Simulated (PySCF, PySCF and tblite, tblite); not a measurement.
# C7H11F: conformers and averaged spectra, part 3 of 3

PySCF and tblite. Atoms count from 0.

### Step 12. Shieldings, conformer 1: PBE0/pcSseg-1 in tetrahydrofuran

Job settings and geometry (Å):

```
{"job": {"xc": "PBE0", "basis": "pcSseg-1", "solvent": "tetrahydrofuran", "kind": "nmr", "pop": false}, "charge": 0, "multiplicity": 1}
C      2.369425     0.440753    -0.331593
C      1.134436     0.297337     0.152835
C      0.104405     1.391414     0.201150
C     -1.173394     0.976178    -0.532291
C     -1.700541    -0.353487    -0.004234
C     -0.634605    -1.441423    -0.073188
C      0.628417    -1.022665     0.665075
F      1.579186    -2.008924     0.542741
H      3.062953    -0.402053    -0.351835
H      2.714663     1.403970    -0.716738
H      0.520446     2.319322    -0.218527
H     -0.147367     1.604121     1.257410
H     -0.951774     0.879744    -1.609078
H     -1.939966     1.761299    -0.434589
H     -2.592863    -0.667489    -0.567957
H     -2.027747    -0.226281     1.043533
H     -1.001949    -2.390413     0.347582
H     -0.353958    -1.633946    -1.122483
H      0.400432    -0.918208     1.744725
```

Log:

```text
coarse grid: 15512 points
cycle   1  E = -372.6176998003  dE =  9.200e-01  |g| = 5.384e-01  |ddm| = 3.809e+00
cycle   2  E = -372.5996743309  dE =  1.803e-02  |g| = 6.615e-01  |ddm| = 9.200e-01
cycle   3  E = -372.6772611765  dE = -7.759e-02  |g| = 6.849e-02  |ddm| = 5.113e-01
cycle   4  E = -372.6779332021  dE = -6.720e-04  |g| = 3.686e-02  |ddm| = 8.239e-02
cycle   5  E = -372.6782341377  dE = -3.009e-04  |g| = 8.227e-03  |ddm| = 3.713e-02
cycle   6  E = -372.6782475171  dE = -1.338e-05  |g| = 3.332e-03  |ddm| = 8.426e-03
cycle   7  E = -372.6782501335  dE = -2.616e-06  |g| = 4.291e-04  |ddm| = 2.629e-03
final grid: 149152 points
cycle   8  E = -372.7348285152  dE = -5.367e-05  |g| = 8.917e-03  |ddm| = 3.569e-02
cycle   9  E = -372.7348179853  dE =  1.053e-05  |g| = 1.150e-02  |ddm| = 1.794e-02
cycle  10  E = -372.7348484151  dE = -3.043e-05  |g| = 1.524e-03  |ddm| = 1.021e-02
cycle  11  E = -372.7348488542  dE = -4.391e-07  |g| = 3.379e-04  |ddm| = 1.386e-03
cycle  12  E = -372.7348488781  dE = -2.390e-08  |g| = 1.155e-04  |ddm| = 3.136e-04
cycle  13  E = -372.7348488809  dE = -2.791e-09  |g| = 3.328e-05  |ddm| = 1.153e-04
cycle  14  E = -372.7348488811  dE = -2.176e-10  |g| = 5.725e-06  |ddm| = 3.310e-05
converged SCF energy = -372.7348488811

GIAO shielding tensors (ppm)
atom      isotropic    diamagn.    paramagn.     s11        s22        s33       span
  0 C       74.098     250.406    -176.308    -28.203     88.824    161.673    189.876
  1 C       25.191     264.159    -238.968    -98.921     23.247    151.248    250.169
  2 C      148.297     245.474     -97.177    135.977    149.777    159.137     23.160
  3 C      154.699     246.791     -92.093    151.792    153.504    158.800      7.008
  4 C      158.225     247.562     -89.337    150.960    154.877    168.838     17.878
  5 C      147.239     247.981    -100.742    133.095    149.561    159.062     25.967
  6 C       90.472     242.754    -152.282     59.735     74.434    137.246     77.511
  7 F      388.028     472.986     -84.958    375.326    385.293    403.465     28.139
  8 H       25.914      30.395      -4.481     23.346     23.617     30.777      7.431
  9 H       26.012      29.928      -3.915     23.107     24.695     30.236      7.129
 10 H       28.904      30.625      -1.721     24.349     27.753     34.610     10.261
 11 H       29.206      29.536      -0.330     26.098     27.112     34.408      8.310
 12 H       30.094      30.408      -0.315     26.244     28.494     35.543      9.299
 13 H       29.609      29.041       0.568     24.701     27.598     36.528     11.827
 14 H       29.497      28.726       0.770     24.358     27.408     36.724     12.366
 15 H       29.837      29.980      -0.143     25.817     28.268     35.427      9.610
 16 H       29.148      29.231      -0.082     24.582     27.895     34.968     10.385
 17 H       29.967      30.544      -0.577     26.885     28.849     34.169      7.284
 18 H       26.407      29.434      -3.026     22.902     28.005     28.314      5.412
```

It took 74 s on 1 thread of Intel Xeon at 2.50GHz, shared host; peak memory 1.2 GiB.

In short: HOMO -7.21 eV, LUMO 0.28 eV; dipole 2.76 D.

### Step 13. Shieldings, conformer 2: PBE0/pcSseg-1 in tetrahydrofuran

Job settings and geometry (Å):

```
{"job": {"xc": "PBE0", "basis": "pcSseg-1", "solvent": "tetrahydrofuran", "kind": "nmr", "pop": false}, "charge": 0, "multiplicity": 1}
C      2.398988    -0.105554    -0.445695
C      1.178102    -0.122177     0.094460
C      0.318776    -1.346909     0.221752
C     -1.032618    -1.133128    -0.466094
C     -1.722339     0.128573     0.042386
C     -0.823918     1.352813    -0.101649
C      0.514788     1.135620     0.585962
F      0.282425     1.007495     1.950876
H      2.977007     0.820848    -0.516457
H      2.862951    -1.017013    -0.834427
H      0.146349    -1.535412     1.295875
H      0.838998    -2.226794    -0.185363
H     -1.677517    -2.012479    -0.310777
H     -0.869213    -1.047861    -1.554355
H     -1.978213     0.003535     1.107896
H     -2.671422     0.291807    -0.492591
H     -0.628259     1.561533    -1.167680
H     -1.303287     2.249251     0.323236
H      1.178598     2.005106     0.445185
```

Log:

```text
coarse grid: 15512 points
cycle   1  E = -372.6156616488  dE =  9.050e-01  |g| = 5.446e-01  |ddm| = 3.814e+00
cycle   2  E = -372.5956335331  dE =  2.003e-02  |g| = 6.794e-01  |ddm| = 8.779e-01
cycle   3  E = -372.6761750584  dE = -8.054e-02  |g| = 6.514e-02  |ddm| = 4.899e-01
cycle   4  E = -372.6768060479  dE = -6.310e-04  |g| = 3.073e-02  |ddm| = 7.187e-02
cycle   5  E = -372.6770015012  dE = -1.955e-04  |g| = 6.670e-03  |ddm| = 3.130e-02
cycle   6  E = -372.6770090731  dE = -7.572e-06  |g| = 3.085e-03  |ddm| = 8.139e-03
final grid: 149152 points
cycle   7  E = -372.7341872767  dE = -4.436e-05  |g| = 1.080e-02  |ddm| = 3.674e-02
cycle   8  E = -372.7341534406  dE =  3.384e-05  |g| = 1.625e-02  |ddm| = 2.369e-02
cycle   9  E = -372.7342163951  dE = -6.295e-05  |g| = 1.775e-03  |ddm| = 1.413e-02
cycle  10  E = -372.7342171227  dE = -7.275e-07  |g| = 3.436e-04  |ddm| = 1.427e-03
cycle  11  E = -372.7342171498  dE = -2.717e-08  |g| = 9.534e-05  |ddm| = 3.355e-04
cycle  12  E = -372.7342171514  dE = -1.509e-09  |g| = 3.412e-05  |ddm| = 9.170e-05
cycle  13  E = -372.7342171515  dE = -1.857e-10  |g| = 6.127e-06  |ddm| = 3.187e-05
converged SCF energy = -372.7342171515

GIAO shielding tensors (ppm)
atom      isotropic    diamagn.    paramagn.     s11        s22        s33       span
  0 C       66.097     251.876    -185.780    -34.995     89.346    143.939    178.934
  1 C       26.628     262.778    -236.150    -96.763     16.734    159.913    256.676
  2 C      151.169     244.049     -92.880    141.086    151.653    160.769     19.683
  3 C      154.344     245.901     -91.558    150.468    154.197    158.365      7.897
  4 C      162.340     246.680     -84.340    154.532    159.083    173.407     18.875
  5 C      148.348     248.310     -99.962    139.770    148.933    156.343     16.573
  6 C       91.107     241.554    -150.448     65.590     74.086    133.643     68.053
  7 F      383.439     476.079     -92.640    332.378    389.698    428.241     95.863
  8 H       25.926      30.051      -4.125     22.652     24.706     30.421      7.769
  9 H       25.973      29.948      -3.975     22.992     24.678     30.248      7.256
 10 H       28.764      29.164      -0.400     25.908     27.115     33.270      7.361
 11 H       29.122      30.433      -1.311     24.705     27.756     34.905     10.200
 12 H       29.506      28.787       0.720     24.609     27.525     36.385     11.776
 13 H       30.002      30.096      -0.094     25.892     28.659     35.454      9.562
 14 H       29.489      29.819      -0.330     25.915     28.112     34.440      8.525
 15 H       29.790      28.770       1.020     24.688     27.632     37.050     12.361
 16 H       29.856      30.463      -0.607     26.609     27.860     35.098      8.489
 17 H       29.145      29.192      -0.046     24.821     27.207     35.408     10.587
 18 H       26.376      30.960      -4.584     23.877     25.291     29.961      6.084
```

It took 69 s on 1 thread of Intel Xeon at 2.50GHz, shared host; peak memory 1.2 GiB.

This run: HOMO -7.40 eV, LUMO 0.13 eV; dipole 2.10 D.

### Step 14. Boltzmann average: properties at PBE0/pcSseg-1 in tetrahydrofuran

Job settings and geometry (Å):

```
{"job": {"study": "conf", "smiles": "C=C1CCCC[C@H]1F", "search": {"seed": 860, "n_embed": 90, "ff_keep": 14, "window": 3.0, "nmax": 8, "temps": [150, 200, 250, 298.15, 400], "t_ref": 298.15, "order": 0.0005, "geom": true}, "level": {"nmr": {"xc": "PBE0", "basis": "pcSseg-1", "solvent": "tetrahydrofuran"}, "change": "PBE0/pcSseg-1; solvent tetrahydrofuran", "top": 4}, "kind": "conf"}, "charge": 0, "multiplicity": 1}
C      2.369425     0.440753    -0.331593
C      1.134436     0.297337     0.152835
C      0.104405     1.391414     0.201150
C     -1.173394     0.976178    -0.532291
C     -1.700541    -0.353487    -0.004234
C     -0.634605    -1.441423    -0.073188
C      0.628417    -1.022665     0.665075
F      1.579186    -2.008924     0.542741
H      3.062953    -0.402053    -0.351835
H      2.714663     1.403970    -0.716738
H      0.520446     2.319322    -0.218527
H     -0.147367     1.604121     1.257410
H     -0.951774     0.879744    -1.609078
H     -1.939966     1.761299    -0.434589
H     -2.592863    -0.667489    -0.567957
H     -2.027747    -0.226281     1.043533
H     -1.001949    -2.390413     0.347582
H     -0.353958    -1.633946    -1.122483
H      0.400432    -0.918208     1.744725
```

Log:

```text
conformer  sym    E(xTB)   E(DFT)   G(298.15 K)  weight  dipole/D
    1     C1      0.000    0.000    0.000   0.6288    2.759
    2     C1      0.479    0.363    0.312   0.3712    2.097

mean shielding (ppm) by class
class atoms           150 K      200 K      250 K   298.15 K      400 K
  0 C  0             72.153     71.662     71.341     71.128     70.843
  1 C  1             25.541     25.629     25.686     25.725     25.776
  2 C  2            148.995    149.171    149.287    149.363    149.466
  3 C  3            154.612     154.59    154.576    154.567    154.554
  4 C  4            159.226    159.478    159.643    159.753      159.9
  5 C  5            147.509    147.577    147.621    147.651    147.691
  6 C  6             90.626     90.665     90.691     90.707      90.73
  7 F  7            386.912    386.631    386.447    386.324    386.161
  8 H  8             25.917     25.917     25.918     25.918     25.919
  9 H  9             26.003       26.0     25.999     25.998     25.996
 10 H  10             28.87     28.861     28.856     28.852     28.847
 11 H  11            29.186      29.18     29.177     29.175     29.172
 12 H  12            29.951     29.915     29.891     29.876     29.855
 13 H  13            29.704     29.729     29.744     29.755     29.769
 14 H  14            29.495     29.494     29.494     29.494     29.494
 15 H  15            29.826     29.823     29.821      29.82     29.818
 16 H  16             29.32     29.364     29.392     29.411     29.436
 17 H  17            29.768     29.717     29.684     29.662     29.633
 18 H  18              26.4     26.398     26.397     26.396     26.395
```

Run time: 2.4 min. Hardware: 1 thread of Intel Xeon at 2.50GHz, shared host. This counts the runs that the step sums up.

Against the first level, at 298 K (shifts, ppm; largest changes first):

| atoms | PBE0/pcSseg-1 in chloroform | PBE0/pcSseg-1 in tetrahydrofuran | change |
| --- | --- | --- | --- |
| C1 | 159.2 | 159.6 | +0.4 |
| F7 | -206.0 | -206.4 | -0.3 |
| C6 | 94.4 | 94.6 | +0.2 |
| C3 | 30.6 | 30.7 | +0.1 |
| C5 | 37.5 | 37.6 | +0.1 |
| C0 | 114.1 | 114.2 | +0.1 |
| H18 | 4.82 | 4.85 | +0.03 |
| C4 | 25.6 | 25.5 | -0.0 |
| H11 | 2.05 | 2.07 | +0.02 |
| H15 | 1.41 | 1.42 | +0.02 |

Weights: from PBE0/def2-SVPD in chloroform energies 1: 65 %, 2: 35 %; from PBE0/pcSseg-1 in tetrahydrofuran energies 1: 63 %, 2: 37 % (with a dispersion term where the level has one and the same thermal terms, so they don't follow from the SCF energies alone). Times: 9.1 min and 2.4 min.

### Step 15. Summary of results

This closing draws on all 3 parts.

```
                                         quantity                                                                 value
                                       conformers                   2; the first in weight is no. 1 (C1), 65 % at 298 K
                          root-mean-square dipole                                                                2.63 D
averaged ¹³C shifts (PBE0/pcSseg-1 in chloroform)                        159.2, 114.1, 94.4, 37.5, 35.9, 30.6, 25.6 ppm
 averaged ¹H shifts (PBE0/pcSseg-1 in chloroform)  5.33, 5.23, 4.82, 2.39, 2.05, 1.84, 1.75, 1.57, 1.49, 1.41, 1.36 ppm
averaged ¹⁹F shifts (PBE0/pcSseg-1 in chloroform)                                                            -206.0 ppm
```

What this shows: At 298 K conformer 1 holds 65 % of the ensemble (79 % at 150 K, 61 % at 400 K). Among conformers over 5 %, H17 differs by 0.81 ppm, while the average moves by 0.14 ppm from 150 to 400 K. Among vicinal couplings, F7–H16 differs most between the conformers listed (5.5 for no. 1, 39.1 for no. 2; average 17.2 Hz). Between PBE0/pcSseg-1 in chloroform and PBE0/pcSseg-1 in tetrahydrofuran, C1 changes most, by 0.4 ppm; the energies behind both averages, dispersion terms included where typed, rank the same conformer first.
